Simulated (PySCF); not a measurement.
# C7H9N: a tour of settings

Aim: see how C7H9N (`C#C[C@H]1CC/C1=N/C`) answers to the choice of functional, basis, grid and SCF options, and what happens with inputs that are wrong on purpose.

Programs: PySCF 2.14.0, with density-fitted response routines of our own. Each step states its level of theory. These are calculated values for one molecule in the gas phase, unless marked as measured. Atoms are numbered from 0 throughout.

## 1. The molecule as given

17 atoms, charge 0, multiplicity 1; geometry from: GFN2-xTB.

Bonds of the start (Å): C0–C1 1.20, C1–C2 1.44, C2–C3 1.55, C3–C4 1.54, C4–C5 1.50, C5–N6 1.25, N6–C7 1.43, C5–C2 1.53, C0–H8 1.05, C2–H9 1.09, C3–H10 1.09, C3–H11 1.09, C4–H12 1.09, C4–H13 1.09, C7–H14 1.09, C7–H15 1.09, C7–H16 1.10.

## 2. Spin-spin couplings: PBE0/6-31G-J

Job settings and geometry (Å):

```
{"job": {"kind": "j", "xc": "PBE0", "basis": "6-31G-J", "scf": {"aux": "def2-qzvpp-jkfit"}}, "charge": 0, "multiplicity": 1}
C     -1.632722    -2.235241    -0.012924
C     -1.194536    -1.161702    -0.313989
C     -0.655056     0.137549    -0.620071
C     -1.411870     1.351219    -0.025611
C     -0.144531     1.784976     0.732275
C      0.558929     0.567418     0.214070
N      1.705417     0.132025     0.437529
C      2.185646    -1.081949    -0.152886
H     -2.020140    -3.179168     0.229207
H     -0.468927     0.219000    -1.695408
H     -2.235962     1.061470     0.623186
H     -1.772132     2.060745    -0.767362
H      0.299629     2.720348     0.394661
H     -0.232636     1.818747     1.816664
H      2.469973    -1.756405     0.655550
H      3.084625    -0.844845    -0.723343
H      1.457293    -1.582156    -0.801456
```

Level: PBE0/6-31G-J indirect spin-spin coupling, non-relativistic, gas phase.

Command:

```bash
OMP_NUM_THREADS=1 python probes_run.py task.json out
```

This one command runs all jobs of the session in turn.

Output:

```text
final grid: 137800 points
cycle   1  E = -326.3157595075  dE =  1.276e+00  |g| = 4.119e-01  |ddm| = 4.314e+00
cycle   2  E = -326.2816266718  dE =  3.413e-02  |g| = 5.872e-01  |ddm| = 1.312e+00
cycle   3  E = -326.3559737592  dE = -7.435e-02  |g| = 1.561e-01  |ddm| = 7.764e-01
cycle   4  E = -326.3614838714  dE = -5.510e-03  |g| = 4.638e-02  |ddm| = 2.195e-01
cycle   5  E = -326.3618531510  dE = -3.693e-04  |g| = 2.649e-02  |ddm| = 6.648e-02
cycle   6  E = -326.3620195908  dE = -1.664e-04  |g| = 3.818e-03  |ddm| = 2.728e-02
cycle   7  E = -326.3620231692  dE = -3.578e-06  |g| = 9.205e-04  |ddm| = 5.781e-03
cycle   8  E = -326.3620233890  dE = -2.198e-07  |g| = 1.401e-04  |ddm| = 1.780e-03
cycle   9  E = -326.3620233937  dE = -4.674e-09  |g| = 5.264e-05  |ddm| = 3.013e-04
cycle  10  E = -326.3620233943  dE = -6.562e-10  |g| = 1.185e-05  |ddm| = 8.455e-05
converged SCF energy = -326.3620233943

Indirect spin-spin couplings (Hz)
  i      j    bonds     total        FC       PSO       DSO        SD
  0 C    1 C    1    187.874   181.246     6.492     0.137         -
  0 C    2 C    2     11.716    12.193    -0.365    -0.113         -
  0 C    3 C    3      3.123     2.961     0.216    -0.054         -
  0 C    4 C    4      0.248     0.351    -0.040    -0.063         -
  0 C    5 C    3      2.457     2.237     0.255    -0.035         -
  0 C    6 N    4     -0.334    -0.162    -0.090     0.016    -0.098
  0 C    7 C    5      0.244     0.207     0.043    -0.005         -
  0 C    8 H    1    256.735   257.290    -1.169     0.614         -
  0 C    9 H    3      4.802     4.721     0.483    -0.403         -
  0 C   11 H    4      0.246     0.337     0.218    -0.309         -
  0 C   12 H    5     -0.370    -0.193     0.153    -0.330         -
  0 C   13 H    5      0.210     0.306     0.066    -0.162         -
  1 C    2 C    1     73.610    75.107    -1.785     0.288         -
  1 C    3 C    2     -4.788    -4.629    -0.191     0.033         -
  1 C    4 C    3      4.431     4.369     0.095    -0.034         -
  1 C    5 C    2     -6.962    -6.792    -0.240     0.071         -
  1 C    6 N    3     -1.360    -1.373    -0.028     0.001     0.041
  1 C    7 C    4     -1.034    -1.056    -0.013     0.035         -
  1 C    8 H    2     48.635    45.378     4.398    -1.141         -
  1 C    9 H    2    -14.603   -14.512    -0.096     0.006         -
  1 C   10 H    3      8.601     8.372    -0.027     0.257         -
  1 C   11 H    3      4.186     4.314     0.112    -0.241         -
  1 C   12 H    4     -3.291    -3.142     0.200    -0.348         -
  1 C   13 H    4      0.284     0.318     0.084    -0.117         -
  1 C   14 H    5      2.428     2.431    -0.007     0.005         -
  1 C   15 H    5      1.526     1.604     0.091    -0.169         -
  1 C   16 H    5      0.185    -0.180    -0.119     0.484         -
  2 C    3 C    1     29.563    28.338     0.968     0.258         -
  2 C    4 C    2      3.056     3.183    -0.184     0.057         -
  2 C    5 C    1     24.377    24.210    -0.159     0.326         -
  2 C    6 N    2      2.944     2.610     0.504     0.013    -0.183
  2 C    7 C    3      9.147     9.215    -0.087     0.019         -
  2 C    8 H    3      3.868     4.190     0.105    -0.427         -
  2 C    9 H    1    139.399   137.236     0.914     1.248         -
  2 C   10 H    2     -4.861    -5.068     0.251    -0.044         -
  2 C   11 H    2     -3.516    -3.693     0.243    -0.066         -
  2 C   12 H    3      3.029     3.225     0.074    -0.269         -
  2 C   13 H    3      5.900     6.157     0.066    -0.323         -
  2 C   14 H    4     -1.799    -1.667     0.047    -0.179         -
  2 C   15 H    4     -1.805    -1.691     0.046    -0.159         -
  2 C   16 H    4      0.253    -0.052    -0.099     0.405         -
  3 C    4 C    1     27.845    26.630     0.992     0.223         -
  3 C    5 C    2    -11.330   -11.365    -0.058     0.093         -
  3 C    6 N    3     -3.003    -3.145     0.078     0.036     0.027
  3 C    7 C    4     -0.481    -0.487     0.070    -0.064         -
  3 C    8 H    4     -3.010    -2.871     0.110    -0.248         -
  3 C    9 H    2     -5.610    -5.845     0.333    -0.098         -
  3 C   10 H    1    140.951   139.212     0.759     0.980         -
  3 C   11 H    1    137.991   136.205     0.837     0.950         -
  3 C   12 H    2     -4.718    -4.882     0.338    -0.174         -
  3 C   13 H    2     -4.130    -4.269     0.315    -0.176         -
  4 C    5 C    1     44.280    44.516    -0.525     0.289         -
  4 C    6 N    2    -11.158   -11.462     0.360     0.013    -0.069
  4 C    7 C    3      8.669     8.760    -0.011    -0.080         -
  4 C    9 H    3      2.356     2.550     0.090    -0.285         -
  4 C   10 H    2     -4.451    -4.608     0.296    -0.139         -
  4 C   11 H    2     -3.732    -3.865     0.304    -0.171         -
  4 C   12 H    1    134.637   132.693     0.955     0.989         -
  4 C   13 H    1    136.566   134.660     0.918     0.988         -
  4 C   14 H    4     -2.284    -2.113     0.098    -0.270         -
  4 C   15 H    4     -2.297    -2.125     0.100    -0.272         -
  4 C   16 H    4     -0.505    -0.355     0.108    -0.258         -
  5 C    6 N    1     -4.566    -9.592     7.498    -0.112    -2.360
  5 C    7 C    2     -4.786    -4.283    -0.466    -0.037         -
  5 C    8 H    4     -2.473    -2.349     0.085    -0.209         -
  5 C    9 H    2     -8.428    -8.746     0.218     0.100         -
  5 C   10 H    3      3.525     3.744    -0.025    -0.194         -
  5 C   11 H    3      5.720     5.990    -0.006    -0.264         -
  5 C   12 H    2    -10.443   -10.592     0.147     0.003         -
  5 C   13 H    2    -10.594   -10.720     0.128    -0.002         -
  5 C   14 H    3     10.146    10.541    -0.022    -0.372         -
  5 C   15 H    3      9.689    10.089    -0.025    -0.375         -
  5 C   16 H    3     10.763    11.153    -0.561     0.172         -
  6 N    7 C    1      5.311     5.053     0.810    -0.091    -0.461
  6 N    9 H    3     -1.921    -2.071     0.100     0.073    -0.024
  6 N   11 H    4     -0.269    -0.513     0.058     0.154     0.032
  6 N   12 H    3     -1.420    -1.621     0.133     0.054     0.014
  6 N   13 H    3     -1.363    -1.551     0.133     0.042     0.013
  6 N   14 H    2      0.463     0.377     0.104     0.032    -0.050
  6 N   15 H    2      0.246     0.160     0.102     0.035    -0.051
  6 N   16 H    2      1.231     0.864     0.251     0.077     0.039
  7 C    8 H    6     -0.178    -0.107     0.030    -0.100         -
  7 C    9 H    4     -1.714    -1.739    -0.007     0.032         -
  7 C   12 H    4     -2.304    -2.128     0.106    -0.281         -
  7 C   13 H    4     -2.262    -2.089     0.104    -0.278         -
  7 C   14 H    1    138.453   136.810     0.844     0.799         -
  7 C   15 H    1    137.164   135.495     0.875     0.794         -
  7 C   16 H    1    127.561   125.802     0.883     0.876         -
  8 H    9 H    4     -5.606    -4.603     0.477    -1.481         -
  8 H   10 H    5     -0.196     0.302     0.056    -0.555         -
  8 H   11 H    5     -0.639     0.093     0.377    -1.108         -
  8 H   12 H    6     -0.774    -0.073     0.414    -1.115         -
  8 H   13 H    6     -0.524    -0.040     0.191    -0.676         -
  8 H   14 H    7     -0.191     0.018     0.007    -0.216         -
  8 H   15 H    7     -0.485     0.066     0.278    -0.829         -
  8 H   16 H    7     -0.351    -0.131    -0.134    -0.086         -
  9 H   10 H    3      6.232     7.452     0.936    -2.156         -
  9 H   11 H    3     11.738    11.506    -0.146     0.378         -
  9 H   12 H    4     -0.812    -0.398     0.317    -0.731         -
  9 H   13 H    4     -6.265    -5.029     0.964    -2.199         -
  9 H   14 H    5      2.491     3.154     0.422    -1.085         -
  9 H   15 H    5      3.737     3.901     0.015    -0.178         -
  9 H   16 H    5      0.692    -0.095    -0.617     1.404         -
 10 H   11 H    2    -16.011   -14.869     0.996    -2.138         -
 10 H   12 H    3      6.667     7.997     0.888    -2.218         -
 10 H   13 H    3     12.415    12.330    -0.140     0.224         -
 10 H   14 H    6     -0.771    -0.293     0.331    -0.809         -
 10 H   15 H    6     -0.879    -0.210     0.489    -1.158         -
 10 H   16 H    6     -0.426    -0.016     0.375    -0.785         -
 11 H   12 H    3     11.984    11.951    -0.080     0.113         -
 11 H   13 H    3      5.310     6.579     0.837    -2.107         -
 11 H   14 H    6     -0.807    -0.138     0.489    -1.158         -
 11 H   15 H    6     -0.820    -0.321     0.361    -0.861         -
 11 H   16 H    6     -0.410    -0.010     0.380    -0.780         -
 12 H   13 H    2    -22.978   -22.018     1.109    -2.068         -
 12 H   14 H    5      4.237     4.962     0.443    -1.167         -
 12 H   15 H    5      4.426     4.865     0.206    -0.645         -
 12 H   16 H    5     -0.528     0.114     0.424    -1.066         -
 13 H   14 H    5      4.068     4.494     0.195    -0.621         -
 13 H   15 H    5      4.057     4.764     0.436    -1.143         -
 13 H   16 H    5     -0.547     0.111     0.434    -1.093         -
 14 H   15 H    2    -22.981   -21.673     1.065    -2.373         -
 14 H   16 H    2    -14.497   -13.159     0.876    -2.214         -
 15 H   16 H    2    -13.627   -12.253     0.915    -2.289         -
```

It took 24 s on 1 thread of Arm Neoverse V1, shared host; peak memory 0.74 GiB.

Beyond four bonds or across contacts, the largest of 1 Hz or more: H12–H15 4.4 Hz, H12–H14 4.2 Hz, H13–H14 4.1 Hz, H13–H15 4.1 Hz.

Couplings of 1 Hz or more over one to four bonds, nine at most for each number, with means over like pairs (isotopes 13C, 1H, 15N):

| pair | bonds | J (Hz) | Fermi contact (Hz) | dihedral (°) |
| --- | --- | --- | --- | --- |
| C0–H8 | 1 | 256.7 | 257.3 | – |
| C0–C1 | 1 | 187.9 | 181.2 | – |
| C3–H10 | 1 | 141.0 | 139.2 | – |
| C2–H9 | 1 | 139.4 | 137.2 | – |
| C3–H11 | 1 | 138.0 | 136.2 | – |
| C4–H13 | 1 | 136.6 | 134.7 | – |
| C4–H12 | 1 | 134.6 | 132.7 | – |
| C7–H14 | 1 | 134.4 | 132.7 | – |
| C1–C2 | 1 | 73.6 | 75.1 | – |
| C1–H8 | 2 | 48.6 | 45.4 | – |
| H12–H13 | 2 | -23.0 | -22.0 | – |
| H14–H15 | 2 | -17.0 | -15.7 | – |
| H10–H11 | 2 | -16.0 | -14.9 | – |
| C1–H9 | 2 | -14.6 | -14.5 | – |
| C0–C2 | 2 | 11.7 | 12.2 | – |
| C3–C5 | 2 | -11.3 | -11.4 | – |
| C4–N6 | 2 | -11.2 | -11.5 | – |
| C5–H13 | 2 | -10.6 | -10.7 | – |
| H10–H13 | 3 | 12.4 | 12.3 | -4 |
| H11–H12 | 3 | 12.0 | 12.0 | -4 |
| H9–H11 | 3 | 11.7 | 11.5 | 8 |
| C5–H14 | 3 | 10.2 | 10.6 | – |
| C2–C7 | 3 | 9.1 | 9.2 | 0 |
| C4–C7 | 3 | 8.7 | 8.8 | 179 |
| C1–H10 | 3 | 8.6 | 8.4 | 4 |
| H10–H12 | 3 | 6.7 | 8.0 | -132 |
| H9–H10 | 3 | 6.2 | 7.5 | 133 |
| H9–H13 | 4 | -6.3 | -5.0 | – |
| H8–H9 | 4 | -5.6 | -4.6 | – |
| C1–H12 | 4 | -3.3 | -3.1 | – |
| C3–H8 | 4 | -3.0 | -2.9 | – |
| C5–H8 | 4 | -2.5 | -2.3 | – |
| C7–H12 | 4 | -2.3 | -2.1 | – |
| C7–H13 | 4 | -2.3 | -2.1 | – |
| C7–H9 | 4 | -1.7 | -1.7 | – |
| C4–H14 | 4 | -1.7 | -1.5 | – |

Means hide unlike values in this fixed geometry: H14–H15 from -23.0 to -13.6 Hz. They hold only if the pairs exchange fast.

The spin-dipole term was solved for some atoms only; pairs without it lack that part.

Quadrupole couplings from the field gradients of the same density:

| atom | isotope | eQq/h (MHz) | η |
| --- | --- | --- | --- |
| N6 | 14N | -5.017 | 0.15 |

(Part 1 of 3 ends here.)
